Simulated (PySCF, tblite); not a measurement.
# C₁₆H₃₃N₂+: electronic excitations, NMR shifts

What do calculations give for the electronic excitations, NMR shifts of C₁₆H₃₃N₂+ (`CCCC[N+](CCCC)(CCCC)CCCC#N`)?

Programs: tblite 0.8.0 and PySCF 2.14.0, with routines of our own; each step states its level. All values are computed. Atoms count from 0.

## 1. The system as given

51 atoms, charge 1, multiplicity 1; geometry from: force field, distance geometry or constructed start.

## 2. Optimising the geometry with GFN2-xTB

What the job is given:

```
{"job": {"kind": "relax", "xc": "GFN2-xTB", "basis": "xTB"}, "charge": 1, "multiplicity": 1}
C      4.522700    -1.847700    -0.773300
C      3.395300    -1.024900    -1.402800
C      2.262600    -0.790000    -0.402100
C      1.152400     0.057600    -1.053900
N     -0.141000     0.239300    -0.172600
C     -1.195900    -0.844600    -0.594700
C     -0.767000    -2.283700    -0.324100
C     -1.903500    -3.282100    -0.552000
C     -2.373000    -3.349000    -1.999500
C     -0.787600     1.607900    -0.601800
C     -0.048600     2.842500    -0.074300
C     -0.555300     4.141200    -0.708300
C     -2.008700     4.453800    -0.375100
C      0.167000     0.205900     1.338700
C     -1.072200     0.405900     2.235800
C     -0.702000     0.425700     3.733100
C     -0.122600    -0.855500     4.146000
N      0.358200    -1.888900     4.373400
H      4.941300    -1.330400     0.099400
H      4.156200    -2.825000    -0.445000
H      5.318800    -2.001400    -1.496300
H      3.017500    -1.552800    -2.279100
H      3.806000    -0.063100    -1.731800
H      1.878600    -1.758800    -0.059700
H      2.663900    -0.261800     0.471500
H      0.824900    -0.373000    -2.002800
H      1.557000     1.049000    -1.260800
H     -1.376100    -0.693800    -1.661500
H     -2.121900    -0.607600    -0.066700
H      0.070100    -2.562700    -0.967000
H     -0.433500    -2.406300     0.713700
H     -2.757800    -3.037900     0.095500
H     -1.560800    -4.281700    -0.258600
H     -2.840500    -2.409200    -2.306500
H     -1.539700    -3.557900    -2.677600
H     -3.118600    -4.139400    -2.121600
H     -0.811200     1.606500    -1.704100
H     -1.816700     1.600800    -0.242100
H      1.029600     2.774000    -0.263600
H     -0.169200     2.927500     1.014900
H      0.070000     4.968900    -0.345300
H     -0.419300     4.094400    -1.792400
H     -2.274800     5.435200    -0.784600
H     -2.165900     4.471000     0.700300
H     -2.685900     3.716500    -0.817700
H      0.913300     0.981600     1.532400
H      0.627900    -0.759600     1.555000
H     -1.791400    -0.404600     2.071900
H     -1.577600     1.340700     2.001400
H      0.009200     1.239400     3.924400
H     -1.601500     0.624200     4.319300
```

The run is started by

```sh
> OMP_NUM_THREADS=1 python large_run.py task.json out
```

The driver reads the jobs from task.json and runs them one after another.

Log:

```text
step      E/eV     max force
  0   -1537.58348    2.597
  1   -1537.58139    7.311
  2   -1537.76588    0.501
  3   -1537.79835    0.464
  4   -1537.83507    0.298
  5   -1537.84850    0.250
  6   -1537.86642    0.175
  7   -1537.87624    0.163
  8   -1537.88390    0.138
  9   -1537.88826    0.116
 10   -1537.89243    0.110
 11   -1537.89694    0.117
 12   -1537.90179    0.122
 13   -1537.90606    0.100
 14   -1537.90980    0.131
 15   -1537.91337    0.136
 16   -1537.91662    0.091
 17   -1537.91796    0.067
 18   -1537.91960    0.167
 19   -1537.91961    0.463
 20   -1537.92099    0.099
 21   -1537.92195    0.137
 22   -1537.92310    0.195
 23   -1537.92403    0.140
 24   -1537.92500    0.057
 25   -1537.92595    0.150
 26   -1537.92701    0.197
 27   -1537.92817    0.157
 28   -1537.92931    0.081
 29   -1537.93022    0.109
 30   -1537.93095    0.139
 31   -1537.93169    0.116
 32   -1537.93255    0.060
 33   -1537.93336    0.053
 34   -1537.93398    0.085
 35   -1537.93444    0.080
 36   -1537.93484    0.043
 37   -1537.93523    0.042
 38   -1537.93557    0.045
 39   -1537.93589    0.034
 40   -1537.93620    0.030
 41   -1537.93652    0.034
 42   -1537.93682    0.033
 43   -1537.93710    0.034
 44   -1537.93737    0.038
 45   -1537.93767    0.037
 46   -1537.93801    0.036
 47   -1537.93835    0.038
 48   -1537.93867    0.035
 49   -1537.93897    0.029
 50   -1537.93932    0.057
 51   -1537.93978    0.073
 52   -1537.94033    0.063
 53   -1537.94081    0.036
 54   -1537.94116    0.031
 55   -1537.94144    0.037
 56   -1537.94176    0.040
 57   -1537.94212    0.042
 58   -1537.94250    0.029
 59   -1537.94282    0.031
 60   -1537.94306    0.032
 61   -1537.94323    0.021
 62   -1537.94335    0.021
 63   -1537.94344    0.027
 64   -1537.94354    0.020
```

Along the way: (the energy doesn't fall at every step)

| step | energy from step 0 (eV) | largest force (eV/Å) |
| --- | --- | --- |
| 0 | 0.0000 | 2.5968 |
| 1 | 0.0021 | 7.3111 |
| 2 | -0.1824 | 0.5009 |
| 3 | -0.2149 | 0.4642 |
| 4 | -0.2516 | 0.2983 |
| 5 | -0.2650 | 0.2502 |
| 6 | -0.2829 | 0.1749 |
| 7 | -0.2928 | 0.1624 |
| 8 | -0.3004 | 0.1375 |
| 12 | -0.3183 | 0.1218 |
| 17 | -0.3345 | 0.0669 |
| 22 | -0.3396 | 0.1949 |
| 26 | -0.3435 | 0.1974 |
| 31 | -0.3482 | 0.1154 |
| 36 | -0.3514 | 0.0433 |
| 41 | -0.3530 | 0.0342 |
| 45 | -0.3542 | 0.0372 |
| 50 | -0.3558 | 0.0577 |
| 55 | -0.3580 | 0.0369 |
| 60 | -0.3596 | 0.0326 |
| 61 | -0.3598 | 0.0211 |
| 62 | -0.3599 | 0.0205 |
| 63 | -0.3600 | 0.0265 |
| 64 | -0.3601 | 0.0193 |

Distances of close pairs at the start and the end, largest changes first:

| bond | before (Å) | after (Å) | change (Å) |
| --- | --- | --- | --- |
| N4–C9 | 1.573 | 1.503 | -0.071 |
| N4–C5 | 1.570 | 1.500 | -0.070 |
| C3–N4 | 1.576 | 1.506 | -0.070 |
| N4–C13 | 1.543 | 1.488 | -0.055 |
| C15–C16 | 1.465 | 1.444 | -0.021 |
| C16–N17 | 1.162 | 1.142 | -0.020 |
| C2–C3 | 1.541 | 1.528 | -0.013 |
| C13–C14 | 1.543 | 1.530 | -0.012 |

The next job starts from the end point, and lists it.

## 3. Harmonic vibrations with GFN2-xTB

What the job is given:

```
{"job": {"kind": "ir", "xc": "GFN2-xTB", "basis": "xTB"}, "charge": 1, "multiplicity": 1}
C      4.510292    -1.825532    -0.772146
C      3.354784    -1.010814    -1.339727
C      2.242596    -0.810950    -0.302342
C      1.138836     0.047923    -0.918910
N     -0.144185     0.239246    -0.153727
C     -1.137197    -0.814577    -0.545576
C     -0.750769    -2.269077    -0.290117
C     -1.940286    -3.201677    -0.559325
C     -2.369707    -3.247157    -2.021341
C     -0.740565     1.551601    -0.578593
C     -0.045725     2.814836    -0.070025
C     -0.590696     4.062857    -0.777699
C     -2.041135     4.375322    -0.428356
C      0.119266     0.232035     1.310779
C     -1.090132     0.460499     2.220485
C     -0.633489     0.381178     3.687862
C     -0.021569    -0.902509     3.939832
N      0.468249    -1.927513     4.054831
H      4.958379    -1.319783     0.079369
H      4.171089    -2.807255    -0.450780
H      5.276552    -1.960101    -1.530397
H      2.948971    -1.524189    -2.213611
H      3.726716    -0.038275    -1.668062
H      1.878754    -1.789744     0.003949
H      2.674058    -0.322269     0.571644
H      0.868080    -0.371839    -1.889672
H      1.566016     1.035012    -1.098564
H     -1.328175    -0.686303    -1.612599
H     -2.070264    -0.606259    -0.019612
H      0.068962    -2.568979    -0.942175
H     -0.445694    -2.414787     0.746518
H     -2.787463    -2.907335     0.063237
H     -1.645690    -4.206205    -0.253823
H     -2.801379    -2.304646    -2.349838
H     -1.525931    -3.489313    -2.663276
H     -3.123416    -4.017883    -2.155751
H     -0.738041     1.565401    -1.671049
H     -1.779566     1.567697    -0.249154
H      1.029568     2.771171    -0.249443
H     -0.202980     2.942208     1.001134
H      0.027956     4.909832    -0.478725
H     -0.488387     3.948835    -1.858115
H     -2.323600     5.330626    -0.861267
H     -2.171126     4.446386     0.649312
H     -2.723584     3.622830    -0.815683
H      0.871368     0.997471     1.509784
H      0.553847    -0.734057     1.567970
H     -1.845533    -0.310077     2.061647
H     -1.547000     1.436021     2.054147
H      0.091557     1.166870     3.918671
H     -1.490258     0.499408     4.355554
```

Log:

```text
mode    cm-1     km/mol
  1      16.0      4.81
  2      27.9      1.00
  3      37.8      0.43
  4      46.3      0.46
  5      50.6      2.94
  6      60.3      0.67
  7      72.6      0.62
  8      79.3      0.34
  9      94.5      0.66
 10     107.0      5.09
 11     126.0      1.67
 12     138.0      0.96
 13     160.8      0.39
 14     190.0      1.50
 15     201.7      2.19
 16     212.7      0.26
 17     217.7      0.18
 18     234.6      1.76
 19     243.3      0.12
 20     273.8      0.17
 21     279.1      0.39
 22     294.4      0.22
 23     303.6      1.48
 24     318.4      0.40
 25     330.9      0.47
 26     367.8      0.06
 27     387.7      2.71
 28     398.0      0.70
 29     420.7      1.20
 30     441.1      1.01
 31     503.7      0.84
 32     527.5      2.76
 33     579.1      5.79
 34     595.6      1.60
 35     773.4      2.51
 36     779.0     15.63
 37     792.5     16.79
 38     799.8     19.87
 39     810.7      1.64
 40     821.4      3.09
 41     823.8      3.31
 42     835.5      9.57
 43     888.1      7.86
 44     910.1     12.80
 45     927.5      3.81
 46     932.5      2.18
 47     938.1      6.79
 48     945.6     12.86
 49     952.5      7.73
 50     965.0      7.48
 51     973.3      4.28
 52    1007.4      8.96
 53    1026.6      1.48
 54    1038.0      0.35
 55    1044.6      1.79
 56    1057.7      1.83
 57    1070.8      2.77
 58    1082.2     18.09
 59    1091.8      2.06
 60    1102.0      3.26
 61    1113.6      1.89
 62    1116.5      2.58
 63    1120.8      6.80
 64    1123.5      6.86
 65    1131.8      2.70
 66    1142.7      0.66
 67    1148.5      1.58
 68    1173.2      7.81
 69    1177.4      2.63
 70    1203.0      1.30
 71    1208.1      0.56
 72    1226.3      0.35
 73    1239.6      0.79
 74    1253.7      1.61
 75    1257.0      0.50
 76    1267.0      0.36
 77    1268.4      0.51
 78    1280.6      2.75
 79    1284.6      2.67
 80    1290.3      8.28
 81    1302.1     11.09
 82    1306.1      2.50
 83    1309.0      7.45
 84    1314.0      3.68
 85    1318.7      4.54
 86    1340.3      9.11
 87    1348.3      3.42
 88    1348.8      1.33
 89    1350.5      1.78
 90    1358.8      1.05
 91    1363.0      3.14
 92    1377.5      6.12
 93    1423.1      5.25
 94    1423.8      5.17
 95    1424.4      5.30
 96    1425.1     15.38
 97    1452.7      4.00
 98    1465.9     11.06
 99    1471.2      3.93
100    1473.1      0.62
101    1481.6      7.74
102    1486.6      6.15
103    1487.3      2.50
104    1489.0      2.60
105    1492.7      2.47
106    1493.5      0.47
107    1496.7      1.12
108    1497.4      8.15
109    1498.8      3.11
110    1499.4      5.29
111    1502.4      2.99
112    1510.2      6.42
113    1511.6      5.67
114    2419.5    134.37
115    2965.5      2.61
116    2977.0     20.11
117    2979.1      2.80
118    2982.8     15.82
119    2983.4      0.88
120    2985.8      9.31
121    2986.1      0.60
122    2986.7      0.45
123    2989.6     19.16
124    2990.6     15.27
125    2994.0      3.31
126    2996.1      1.98
127    3001.7      8.38
128    3004.4     10.27
129    3005.0      5.25
130    3006.6     22.63
131    3007.5      0.95
132    3008.7     16.40
133    3008.9     44.14
134    3010.4     13.38
135    3011.6     19.91
136    3015.6     34.76
137    3022.1     11.64
138    3031.9     14.25
139    3037.4     46.29
140    3037.6     44.20
141    3041.1     33.18
142    3041.4     43.20
143    3045.0     38.09
144    3048.3     33.03
145    3058.6     15.27
146    3062.0     12.63
147    3063.6     11.53
```

The strongest bands and the atoms that carry them (share of the mass-weighted mode):

| cm⁻¹ | km/mol | atoms |
| --- | --- | --- |
| 2420 | 134.4 | C16 60 %, N17 39 % |
| 3009 | 44.1 | H39 27 %, H37 23 %, H47 13 % |
| 3016 | 34.8 | H29 68 % |
| 3037 | 46.3 | H33 81 % |
| 3038 | 44.2 | H43 85 % |
| 3041 | 33.2 | H34 88 % |
| 3041 | 43.2 | H44 84 % |
| 3045 | 38.1 | H19 65 %, H18 23 % |

## 4. Electronic excitations: TDDFT BHandHLYP/def2-SVP

Settings changed since step 3:

```diff
@@ -1,2 +1,2 @@
-{"job": {"kind": "ir", "xc": "GFN2-xTB", "basis": "xTB"}, "charge": 1, "multiplicity": 1}
+{"job": {"kind": "uv", "basis": "def2-SVP", "grid": 1, "kgrid": 0, "vcut": 1.5, "nstates": 8, "ntriplets": 3, "tda": false, "delta": ["ip_vertical", "ea_vertical", "triplet_vertical"], "pop": true, "xc": "BHandHLYP"}, "charge": 1, "multiplicity": 1}
 C      4.510292    -1.825532    -0.772146
```

With the program's defaults for keys left out, this is: TDDFT BHandHLYP/def2-SVP, vertical, gas phase, core orbitals frozen in the response, virtual orbitals cut by energy.

Log:

```text
start: PBE on a coarse grid of 37345 points
cycle   1  E = -736.8366266649  dE =  1.364e+00  |g| = 1.006e+00  |ddm| = 7.207e+00
cycle   2  E = -736.1823595947  dE =  6.543e-01  |g| = 1.946e+00  |ddm| = 3.182e+00
cycle   3  E = -737.0485903871  dE = -8.662e-01  |g| = 5.173e-01  |ddm| = 2.117e+00
cycle   4  E = -737.1051686085  dE = -5.658e-02  |g| = 1.639e-01  |ddm| = 4.850e-01
cycle   5  E = -737.1100283215  dE = -4.860e-03  |g| = 7.036e-02  |ddm| = 1.802e-01
cycle   6  E = -737.1110923695  dE = -1.064e-03  |g| = 1.349e-02  |ddm| = 8.201e-02
cycle   7  E = -737.1111374132  dE = -4.504e-05  |g| = 2.925e-03  |ddm| = 2.146e-02
final grid: 156534 points
cycle   8  E = -737.8159760958  dE = -3.050e-02  |g| = 7.520e-02  |ddm| = 7.031e-01
cycle   9  E = -737.8164927926  dE = -5.167e-04  |g| = 6.663e-02  |ddm| = 1.567e-01
cycle  10  E = -737.8174538103  dE = -9.610e-04  |g| = 2.237e-02  |ddm| = 6.731e-02
cycle  11  E = -737.8175418570  dE = -8.805e-05  |g| = 8.069e-03  |ddm| = 2.110e-02
cycle  12  E = -737.8175619177  dE = -2.006e-05  |g| = 9.714e-04  |ddm| = 8.863e-03
cycle  13  E = -737.8175622985  dE = -3.808e-07  |g| = 2.985e-04  |ddm| = 1.235e-03
cycle  14  E = -737.8175621918  dE =  1.067e-07  |g| = 1.034e-04  |ddm| = 4.245e-04
cycle  15  E = -737.8175615929  dE =  5.990e-07  |g| = 2.065e-05  |ddm| = 1.718e-04
converged SCF energy = -737.8175615929
Vertical electron affinity (delta-SCF) = 0.9550 eV   <S^2> = 0.751
Vertical lowest triplet (delta-SCF) = 6.7046 eV   <S^2> = 2.008

Static polarisability (au): isotropic 171.318, principal 161.075 164.250 188.629

Singlet excitations
state   eV       nm        f      main configurations
  1   7.7733    159.5   0.00019   H-1->L+4 0.14, H->L 0.14, H->L+8 0.11
  2   8.1891    151.4   0.00418   H->L+4 0.26, H-1->L 0.10
  3   8.2127    151.0   0.00190   H-1->L+4 0.35
  4   9.7667    126.9   0.01854   H-11->L 0.23, H-11->L+8 0.14, H-11->L+5 0.13
  5   9.8925    125.3   0.02183   H-11->L+4 0.49
  6   9.9280    124.9   0.00622   H->L 0.40, H->L+1 0.15, H->L+3 0.14
  7  10.0387    123.5   0.04746   H-1->L 0.47, H-1->L+3 0.11, H-1->L+1 0.11
  8  10.0556    123.3   0.00655   H-3->L 0.47, H-3->L+1 0.10, H-2->L 0.09

Triplet excitations (Tamm-Dancoff, eV): 6.3844 7.0685 7.0762
```

Wall time 5 min (1 thread of Intel Xeon 6975P-C, shared host); peak memory 0.69 GiB.

Warnings kept with the result: ip_vertical: open-shell SCF did not converge.

The orbitals next to the gap, with their largest atomic shares:

| orbital | eV | atoms |
| --- | --- | --- |
| HOMO−4 | -13.95 | C0 21 %, C1 18 %, C2 14 % |
| HOMO−3 | -13.88 | C7 17 %, H32 14 %, C8 12 % |
| HOMO−2 | -13.85 | C1 16 %, C0 13 %, H22 12 % |
| HOMO−1 | -13.74 | N17 46 %, C16 33 %, C14 6 % |
| HOMO | -13.68 | N17 48 %, C16 33 %, C15 6 % |
| LUMO | -1.75 | H48 11 %, H39 7 %, H47 6 % |
| LUMO+1 | -1.35 | H36 12 %, H27 11 %, H25 9 % |
| LUMO+2 | -1.24 | H29 7 %, H25 7 %, H38 6 % |
| LUMO+3 | -0.97 | H47 13 %, H30 9 %, H31 8 % |

With each of the 8 states as a Gaussian band of 0.4 eV half-width at 1/e, the curve within the window shown has maxima at 152 nm (ε 250), 125 nm (ε 3,800) L/(mol cm). Beyond the last state computed it falls off for lack of states. The curve at chosen wavelengths:

nm, ε (L/mol/cm) and a bar:
```
      120       1575 #############
      122       2853 #######################
      124       3719 ##############################
      126       3622 #############################
      128       2723 ######################
      131       1157 #########
      133        507 ####
      135        185 #
      137         59 
      139         23 
      141         27 
      143         56 
      145        105 #
      148        194 ##
      150        237 ##
      152        248 ##
      154        225 ##
      156        181 #
      158        129 #
      160         84 #
      162         50 
      165         20 
      167         10 
      169          5 
      171          3 
      173          1
```

Further results of this job:

| property | computed |
| --- | --- |
| polarisability (Å³) | 25.39 |
| HOMO–LUMO gap (eV) | 11.92 |
| −ε(HOMO) (eV) | 13.68 |

(Continued in part 2 of 2.)
